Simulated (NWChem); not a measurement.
```csv
,SMILES,formula,geometry optimised at
A,C(Cl)(Cl)(Cl)C,C2H3Cl3,PBE0/def2-SVP
B,Cl/C=C/Cl,C2H2Cl2,PBE0/def2-SVP
C,c1cocn1,C3H3NO,PBE0/def2-SVP
D,[SiH3]C#C,C2H4Si,PBE0/def2-SVP
```

Rank by dipole moment, lowest first, as NWChem gives it at B3LYP/6-31+G*.

B (0.00 D), D (0.36 D), C (1.64 D), A (1.95 D)
